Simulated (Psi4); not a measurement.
**HF/STO-3G run of CH5Sb (SbH2Me)**

What is the vertical ionisation energy of CH5Sb (SbH2Me) at HF/STO-3G? 

Program for the calculation: Psi4 1.11.

1 further run of the same task is left out (set aside as unsound or not needed).

**1. The molecule**

CH5Sb has 7 atoms, charge 0, and is taken as a singlet. SMILES: `[H][Sb]([H])[CH3]`. The shape comes from GFN2-xTB, which is rough for such elements, and wasn't checked as a minimum.

Bond lengths: Sb1–C4 2.158 Å, Sb1–H2 1.697 Å, Sb1–H3 1.697 Å, C4–H5 1.084 Å, C4–H6 1.084 Å, C4–H7 1.084 Å. Angles: Sb1–C4–H5 109.6°, Sb1–C4–H6 110.3°, Sb1–C4–H7 109.6°, H2–Sb1–C4 92.2°, H3–Sb1–C4 92.2°, H5–C4–H6 109.3°, H5–C4–H7 108.7°, H6–C4–H7 109.3°, H2–Sb1–H3 88.5°.

**2. A single-point energy at HF/STO-3G**

File input.in:

```
memory 1.6 GB

molecule mol {
  0 1
  Sb     0.481680     0.855550     1.018360
  H      1.866950     0.859560     0.037930
  H     -0.182310     2.048230     0.009780
  C     -0.424670    -0.735470    -0.124450
  H      0.063880    -1.674370     0.109640
  H     -0.331280    -0.537570    -1.185660
  H     -1.474250    -0.815930     0.134400
  units angstrom
  symmetry c1
  no_reorient
  no_com
}

set basis STO-3G
set puream true
set e_convergence 1e-09
set d_convergence 1e-08
set scf_type pk

e_tot, wfn = energy("hf", return_wfn=True)
```

Launch:

```console
psi4 -i input.in -o input.out -n 1
```

input.out:

```text
[...]
  Running in c1 symmetry.
[...]
  Nuclear repulsion =  149.718891126024772
[...]
  Multiplicity = 1
[...]
  Nalpha       = 31
  Nbeta        = 31
[...]
    Number of basis functions: 37
[...]
   @RHF iter   1: -6291.49179092442864   -3.62619e+00   1.10487e-02 ADIIS/DIIS
[...]
   @RHF iter   8: -6291.66849000372986   -1.09139e-11   7.03721e-09 DIIS
[...]
    Orbital Energies [Eh]
    ---------------------
    Doubly Occupied:
       1A   -1073.822319     2A   -161.227946     3A   -152.873503
       4A   -152.873503     5A   -152.873056     6A    -31.558678
       7A    -28.522288     8A    -28.522265     9A    -28.520110
      10A    -19.864555    11A    -19.864547    12A    -19.862468
      13A    -19.862432    14A    -19.862015    15A    -11.000137
      16A     -5.384932    17A     -4.084831    18A     -4.084538
      19A     -4.075115    20A     -1.239747    21A     -1.239524
      22A     -1.231673    23A     -1.231581    24A     -1.226552
      25A     -0.894036    26A     -0.609122    27A     -0.525428
      28A     -0.523290    29A     -0.394415    30A     -0.372268
      31A     -0.246064
[...]
  @RHF Final Energy: -6291.66849000372986
   => Energetics <=
    Nuclear Repulsion Energy =            149.7188911260247721
    One-Electron Energy =               -8985.8288895393234270
    Two-Electron Energy =                2544.4415084095680868
    Total Energy =                      -6291.6684900037298576
[...]
 Multipole Moments:
 ------------------------------------------------------------------------------------
     Multipole            Electronic (a.u.)      Nuclear  (a.u.)        Total (a.u.)
 ------------------------------------------------------------------------------------
 L = 1.  Multiply by 2.5417464519 to convert [e a0] to [Debye]
 Dipole X            :        -41.5235399           41.4996140           -0.0239258
 Dipole Y            :        -73.9345721           73.8885750           -0.0459972
 Dipole Z            :        -95.2594730           95.0451928           -0.2142802
 Magnitude           :                                                    0.2204636
[...]
```

It took 2.7 s on 1 thread of AMD EPYC 7R43 (Zen 3), shared host; peak memory 0.18 GiB.

**3. The doublet cation at the same level**

File calc.in:

```
memory 1600 MB

molecule {
  1 2
  Sb     0.481680     0.855550     1.018360
  H      1.866950     0.859560     0.037930
  H     -0.182310     2.048230     0.009780
  C     -0.424670    -0.735470    -0.124450
  H      0.063880    -1.674370     0.109640
  H     -0.331280    -0.537570    -1.185660
  H     -1.474250    -0.815930     0.134400
  symmetry c1
  no_reorient
  no_com
}

set globals {
  basis STO-3G
  reference uhf
  puream true
  e_convergence 1e-09
  d_convergence 1e-08
  scf_type pk
  maxiter 200
}

energy_value, wavefunction = energy("scf", return_wfn=True)
oeprop(wavefunction, "DIPOLE", "MAYER_INDICES", "LOWDIN_CHARGES", title="SCF")
```

Launch:

```console
psi4 -n 1 calc.in calc.out
```

calc.out:

```text
[...]
  Running in c1 symmetry.
[...]
  Nuclear repulsion =  149.718891126024772
[...]
  Multiplicity = 2
[...]
  Nalpha       = 31
  Nbeta        = 30
[...]
    Number of basis functions: 37
[...]
   @UHF iter   1: -6291.26635470845758   -3.40075e+00   1.13618e-02 DIIS/ADIIS
[...]
   @UHF iter  15: -6291.44046908275141   -3.63798e-12   9.73219e-09 DIIS
[...]
   @S^2 Observed:                7.568512510E-01
[...]
    Orbital Energies [Eh]
    ---------------------
    Alpha Occupied:
       1A   -1074.185776     2A   -161.589003     3A   -153.235229
       4A   -153.234528     5A   -153.234474     6A    -31.917305
       7A    -28.881453     8A    -28.879837     9A    -28.879603
      10A    -20.222446    11A    -20.222112    12A    -20.221880
      13A    -20.221342    14A    -20.221255    15A    -11.246653
      16A     -5.737996    17A     -4.438480    18A     -4.433613
      19A     -4.432721    20A     -1.589054    21A     -1.588845
      22A     -1.586394    23A     -1.583946    24A     -1.583337
      25A     -1.118072    26A     -0.885077    27A     -0.747385
      28A     -0.745319    29A     -0.653713    30A     -0.627547
      31A     -0.598127
[...]
  @UHF Final Energy: -6291.44046908275141
   => Energetics <=
    Nuclear Repulsion Energy =            149.7188911260247721
    One-Electron Energy =               -8965.5768204396772489
    Two-Electron Energy =                2524.4174602308999056
    Total Energy =                      -6291.4404690827523154
  UHF NO Occupations:
  HONO-2 :   29  A 1.9985762
  HONO-1 :   30  A 1.9980985
[...]
 Multipole Moments:
 ------------------------------------------------------------------------------------
     Multipole            Electronic (a.u.)      Nuclear  (a.u.)        Total (a.u.)
 ------------------------------------------------------------------------------------
 L = 1.  Multiply by 2.5417464519 to convert [e a0] to [Debye]
 Dipole X            :        -40.7714091           41.4996140            0.7282049
 Dipole Y            :        -72.5844161           73.8885750            1.3041589
 Dipole Z            :        -93.0738774           95.0451928            1.9713153
 Magnitude           :                                                    2.4732968
[...]
```

It took 2.7 s on 1 thread of AMD EPYC 7R43 (Zen 3), shared host; peak memory 0.18 GiB.

**4. Summary of results**

Level: HF/STO-3G.

| quantity | value |
| --- | --- |
| singlet CH5Sb: total energy | -6291.66849 Eh |
| singlet CH5Sb: dipole moment | 0.56 D |
| singlet CH5Sb: HOMO energy | -6.70 eV |
| singlet CH5Sb: LUMO energy | 9.10 eV |
| singlet CH5Sb: HOMO–LUMO gap | 15.79 eV |
| doublet cation: total energy | -6291.44047 Eh |
| doublet cation: HOMO energy (highest over α and β) | -16.28 eV |
| doublet cation: LUMO energy (lowest over α and β) | -5.69 eV |
| doublet cation: ⟨S²⟩ | 0.757 |
| vertical ionisation energy (to the doublet cation) | 6.205 eV |

**Reading.** The vertical ionisation energy comes to 6.20 eV (599 kJ/mol). The negative HOMO energy of the first species, 6.70 eV, lies 0.49 eV above that difference. In a minimal basis such a difference can be off by several eV, whatever the method. Relativity is left out (singlet CH5Sb) although the molecule holds a heavy atom. Relativity is left out (doublet cation) although the molecule holds a heavy atom.
